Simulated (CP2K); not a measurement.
# One shape, several levels: doublet NaBr+

Wanted: a comparison of 4 runs (PM3, GFN1-xTB, GFN2-xTB, PM6) of doublet NaBr+. 

The results are computed with CP2K 2026.2.

10 further runs of the same task are left out: 9 that didn't finish, 1 set aside as unsound or not needed.

### Step 1. Starting point

The species is NaBr+ (2 atoms), meant as a doublet with charge +1. As SMILES of the parent species, `[Na][Br]`. The shape is that of a PBE0-D4/def2-TZVP optimisation. That shape belongs to the parent species and isn't relaxed for this state.

Bond lengths: Na1–Br2 2.507 Å.

### Step 2. A single-point energy at PM3 (run 1)

calc.inp reads:

```
&GLOBAL
 PROJECT_NAME calc
 RUN_TYPE ENERGY
 PRINT_LEVEL MEDIUM
&END GLOBAL

&FORCE_EVAL
 METHOD QS
 &DFT
  CHARGE 1
  MULTIPLICITY 2
  SPIN_POLARIZED T
  ! Quickstep
  &QS
   METHOD PM3
   EPS_DEFAULT 1.0E-10
   &SE
    &COULOMB
     CUTOFF [angstrom] 50
     RC_RANGE [angstrom] 0
    &END COULOMB
    &EXCHANGE
     CUTOFF [angstrom] 50
     RC_RANGE [angstrom] 0
    &END EXCHANGE
   &END SE
  &END QS
  ! no periodic images
  &POISSON
   PERIODIC NONE
   POISSON_SOLVER ANALYTIC
  &END POISSON
  &SCF
   SCF_GUESS ATOMIC
   EPS_SCF 1.0E-06
   MAX_SCF 50
   &OT
    MINIMIZER DIIS
    PRECONDITIONER FULL_ALL
   &END OT
   &OUTER_SCF
    EPS_SCF 1.0E-06
    MAX_SCF 8
   &END OUTER_SCF
  &END SCF
  ! extra output
  &PRINT
   &MOMENTS
    PERIODIC F
    REFERENCE COM
    MAX_MOMENT 1
   &END MOMENTS
   &MO_CUBES
    NLUMO 5
    NHOMO -1
    WRITE_CUBE F
   &END MO_CUBES
   &HIRSHFELD OFF
   &END HIRSHFELD
  &END PRINT
 &END DFT
 ! atoms, cell and kinds
 &SUBSYS
  ! vacuum box
  &CELL
   ABC 14.1 12.8 13.1
   PERIODIC NONE
  &END CELL
  &COORD
   Na     1.067110    -0.379380     0.537360
   Br    -1.067110     0.379380    -0.537360
  &END COORD
  &TOPOLOGY
   &CENTER_COORDINATES
   &END CENTER_COORDINATES
  &END TOPOLOGY
 &END SUBSYS
&END FORCE_EVAL
```

Run with:

```console
$ OMP_NUM_THREADS=1 cp2k.psmp -i calc.inp -o calc.out
```

Output:

```text
CP2K| version string:                                       CP2K version 2026.2
[...]
 GLOBAL| Method name                                                        CP2K
[...]
 GLOBAL| Run type                                                         ENERGY
[...]
                             - Atoms:                                          2
[...]
                             - Spherical basis functions:                      8
[...]
 Number of electrons:                                                          4
[...]
     1 OT DIIS     0.15E+00    0.0     0.08747982       -12.7867837171 -1.28E+01
[...]
    20 OT DIIS     0.15E+00    0.0     0.00000018       -12.9559784909 -3.38E-10
  *** SCF run converged in    20 steps ***
  Core-core repulsion energy [eV]:                             33.83734097962908
  Core Hamiltonian energy [eV]:                              -594.56988730537694
  Two-electron integral energy [eV]:                          416.36488474577402
  Electronic energy [eV]:                                    -386.38744493248987
  Total energy [eV]:                                         -352.55010395286081
  Atomic reference energy [eV]:                               359.58876006126462
  Heat of formation [kcal/mol]:                               162.31527872034349
[...]
 SE_DIPOLE| Moment [Debye]         -7.08137433       2.51757658      -3.56593706
 SE_DIPOLE| Derivative [a.u.]       0.00000000       0.00000000       0.00000000
 *** WARNING in qs_scf_post_se.F:140 :: Printing of MO cube files not ***
 *** implemented for Semi-Empirical method.                           ***
 ENERGY| Total FORCE_EVAL ( QS ) energy [hartree]            -12.955978490888754
[...]
```

Wall time 1.4 s (1 thread of Arm Neoverse V2, shared host).

### Step 3. A single-point energy at GFN1-xTB (run 2)

run.inp reads:

```
&GLOBAL
 PROJECT_NAME run
 RUN_TYPE ENERGY
 PRINT_LEVEL MEDIUM
&END GLOBAL

&FORCE_EVAL
 METHOD QUICKSTEP
 &DFT
  CHARGE 1
  MULTIPLICITY 2
  LSD T
  &QS
   METHOD XTB
   EPS_DEFAULT 1.0E-10
   &XTB
    GFN_TYPE 1
    CHECK_ATOMIC_CHARGES F
   &END XTB
  &END QS
  ! no periodic images
  &POISSON
   PERIODIC NONE
   POISSON_SOLVER ANALYTIC
  &END POISSON
  &SCF
   SCF_GUESS ATOMIC
   EPS_SCF 1.0E-06
   MAX_SCF 100
   ADDED_MOS 2
   &DIAGONALIZATION
    ALGORITHM STANDARD
   &END DIAGONALIZATION
   &MIXING
    METHOD DIRECT_P_MIXING
    ALPHA 0.4
   &END MIXING
   &SMEAR ON
    METHOD FERMI_DIRAC
    ELECTRONIC_TEMPERATURE [K] 300
    FIXED_MAGNETIC_MOMENT 1.0
   &END SMEAR
  &END SCF
  ! extra output
  &PRINT
   &MOMENTS
    PERIODIC F
    REFERENCE COM
    MAX_MOMENT 1
   &END MOMENTS
   &MO ON
    ENERGIES T
    OCCUPATION_NUMBERS T
    NDIGITS 6
    &EACH
     QS_SCF 0
    &END EACH
    ADD_LAST NUMERIC
   &END MO
   &HIRSHFELD OFF
   &END HIRSHFELD
  &END PRINT
 &END DFT
 &SUBSYS
  ! box in angstrom
  &CELL
   ABC 12.1 10.8 11.1
   PERIODIC NONE
  &END CELL
  &COORD
   Na     7.117110     5.020620     6.087360
   Br     4.982890     5.779380     5.012640
  &END COORD
 &END SUBSYS
&END FORCE_EVAL
```

Run with:

```console
$ OMP_NUM_THREADS=1 cp2k.psmp -i run.inp > run.out 2>&1
```

Output:

```text
CP2K| version string:                                       CP2K version 2026.2
[...]
 GLOBAL| Method name                                                        CP2K
[...]
 GLOBAL| Run type                                                         ENERGY
[...]
                             - Atoms:                                          2
[...]
                             - Spherical basis functions:                     13
[...]
 Number of electrons:                                                          4
[...]
     1 P_Mix/Diag. 0.40E+00    0.0     0.36110514        -3.7055593588 -3.71E+00
[...]
    10 DIIS/Diag.  0.48E-11    0.0     1.3195E-12        -3.7072888673 -3.82E-12
  *** SCF run converged in    10 steps ***
[...]
  Fermi energy:                                                -0.56689746521973
[...]
 TB_DIPOLE| Moment [Debye]          6.65659862      -2.36656051       3.35203478
 TB_DIPOLE| Derivative [a.u.]       0.00000000       0.00000000       0.00000000
[...]
 ENERGY| Total FORCE_EVAL ( QS ) energy [hartree]             -3.707288867289443
[...]
```

Wall time 0.26 s (1 thread of Arm Neoverse V2, shared host).

### Step 4. A single-point energy at GFN2-xTB (run 3)

calc.inp reads:

```
&GLOBAL
 PROJECT_NAME calc
 RUN_TYPE ENERGY
 PRINT_LEVEL MEDIUM
&END

&FORCE_EVAL
 METHOD QS
 &DFT
  CHARGE 1
  MULTIPLICITY 2
  UKS T
  &QS
   METHOD XTB
   EPS_DEFAULT 1.0E-10
   &XTB
    GFN_TYPE TBLITE
    &TBLITE
     METHOD GFN2
    &END
    CHECK_ATOMIC_CHARGES F
   &END
  &END
  &POISSON
   PERIODIC NONE
   POISSON_SOLVER ANALYTIC
  &END
  &SCF
   SCF_GUESS ATOMIC
   EPS_SCF 1.0E-06
   MAX_SCF 150
   ADDED_MOS 8
   &DIAGONALIZATION
    ALGORITHM STANDARD
   &END
   &MIXING
    METHOD DIRECT_P_MIXING
    ALPHA 0.4
   &END
   &SMEAR ON
    METHOD FERMI_DIRAC
    ELECTRONIC_TEMPERATURE [K] 300
    FIXED_MAGNETIC_MOMENT 1.0
   &END
  &END
  &PRINT
   &MOMENTS
    PERIODIC F
    REFERENCE COM
    MAX_MOMENT 1
   &END
   &MO ON
    ENERGIES T
    OCCUPATION_NUMBERS T
    NDIGITS 6
    &EACH
     QS_SCF 0
    &END
    ADD_LAST NUMERIC
   &END
   &HIRSHFELD OFF
   &END
  &END
 &END
 &SUBSYS
  &CELL
   ABC [angstrom] 12.1 10.8 11.1
   PERIODIC NONE
  &END
  &COORD
   SCALED T
   Na   0.58819091   0.46487222   0.54841081
   Br   0.41180909   0.53512778   0.45158919
  &END
 &END
&END
```

Run with:

```console
$ OMP_NUM_THREADS=1 cp2k.psmp calc.inp > calc.out
```

Output:

```text
CP2K| version string:                                       CP2K version 2026.2
[...]
 GLOBAL| Method name                                                        CP2K
[...]
 GLOBAL| Run type                                                         ENERGY
[...]
                             - Atoms:                                          2
[...]
                             - Spherical basis functions:                     13
[...]
 Number of electrons:                                                          4
[...]
  *** SCF run converged in    16 steps ***
[...]
  Fermi energy:                                                -0.61112659870500
[...]
 TB_DIPOLE| Moment [Debye]          6.68716588      -2.37742794       3.36742731
 TB_DIPOLE| Derivative [a.u.]       0.00000000       0.00000000       0.00000000
[...]
 ENERGY| Total FORCE_EVAL ( QS ) energy [hartree]             -3.870752004274085
[...]
```

Wall time 0.22 s (1 thread of Arm Neoverse V2, shared host).

### Step 5. A single-point energy at PM6 (run 4)

calc.inp reads:

```
&GLOBAL
   PROJECT calc
   RUN_TYPE ENERGY
   PRINT_LEVEL MEDIUM
&END GLOBAL
&FORCE_EVAL
   METHOD Quickstep
   &DFT
      CHARGE 1
      MULTIPLICITY 2
      UKS T
      &QS
         METHOD PM6
         EPS_DEFAULT 1.0E-10
         &SE
            &COULOMB
               CUTOFF [angstrom] 50
               RC_RANGE [angstrom] 0
            &END COULOMB
            &EXCHANGE
               CUTOFF [angstrom] 50
               RC_RANGE [angstrom] 0
            &END EXCHANGE
         &END SE
      &END QS
      &POISSON
         PERIODIC NONE
         POISSON_SOLVER ANALYTIC
      &END POISSON
      &SCF
         SCF_GUESS ATOMIC
         EPS_SCF 1.0E-06
         MAX_SCF 150
         ADDED_MOS 8
         &DIAGONALIZATION
            ALGORITHM STANDARD
         &END DIAGONALIZATION
         &MIXING
            METHOD DIRECT_P_MIXING
            ALPHA 0.4
         &END MIXING
      &END SCF
      &PRINT
         &MOMENTS
            PERIODIC F
            REFERENCE COM
            MAX_MOMENT 1
         &END MOMENTS
         &MO ON
            ENERGIES T
            OCCUPATION_NUMBERS T
            NDIGITS 6
            &EACH
               QS_SCF 0
            &END EACH
            ADD_LAST NUMERIC
         &END MO
         &HIRSHFELD OFF
         &END HIRSHFELD
      &END PRINT
   &END DFT
   &SUBSYS
      &CELL
         ABC 14.1 12.8 13.1
         PERIODIC NONE
      &END CELL
      &COORD
         Na     1.067110    -0.379380     0.537360
         Br    -1.067110     0.379380    -0.537360
      &END COORD
      &TOPOLOGY
         &CENTER_COORDINATES
         &END CENTER_COORDINATES
      &END TOPOLOGY
   &END SUBSYS
&END FORCE_EVAL
```

Run with:

```console
$ OMP_NUM_THREADS=1 cp2k.psmp -i calc.inp -o calc.out
```

Output:

```text
CP2K| version string:                                       CP2K version 2026.2
[...]
 GLOBAL| Method name                                                        CP2K
[...]
 GLOBAL| Run type                                                         ENERGY
[...]
                             - Atoms:                                          2
[...]
                             - Spherical basis functions:                     13
[...]
 Number of electrons:                                                          4
[...]
     1 P_Mix/Diag. 0.40E+00    0.0     0.48651278        -9.2895903619 -9.29E+00
[...]
    13 DIIS/Diag.  0.16E-06    0.0     0.00000030        -8.3636301343 -1.64E-11
  *** SCF run converged in    13 steps ***
  Core-core repulsion energy [eV]:                             28.56868252768263
  Core Hamiltonian energy [eV]:                              -340.62195024539045
  Two-electron integral energy [eV]:                          168.93463539667377
  Electronic energy [eV]:                                    -256.15463254705355
  Total energy [eV]:                                         -227.58595001937093
  Atomic reference energy [eV]:                               233.77857806126474
  Heat of formation [kcal/mol]:                               142.80540647969681
[...]
 SE_DIPOLE| Moment [Debye]         -7.04370164       2.50418376      -3.54696659
 SE_DIPOLE| Derivative [a.u.]       0.00000000       0.00000000       0.00000000
 ENERGY| Total FORCE_EVAL ( QS ) energy [hartree]             -8.363630134324701
[...]
```

It took 0.22 s on 1 thread of Arm Neoverse V2, shared host.

### Step 6. All runs side by side

```
run     level  iteration cap  solver  energy (Eh)  wall time
  1       PM3             50      OT   -12.955978      1.4 s
  2  GFN1-xTB            100    DIAG    -3.707289     0.26 s
  3  GFN2-xTB            150    DIAG    -3.870752     0.22 s
  4       PM6            150    DIAG    -8.363630     0.22 s
```

### Step 7. Summary of results

| quantity | value |
| --- | --- |
| run 4: total energy | -8.36363 Eh |
| run 4: HOMO energy (highest over α and β) | -15.28 eV |
| run 4: LUMO energy (lowest over α and β) | -7.51 eV |
| run 4: heat of formation | 142.8 kcal/mol |

In words: Force-field and semi-empirical energies have zeros of their own, so their totals don't compare. All runs together took 2.1 s, the longest 1.4 s.
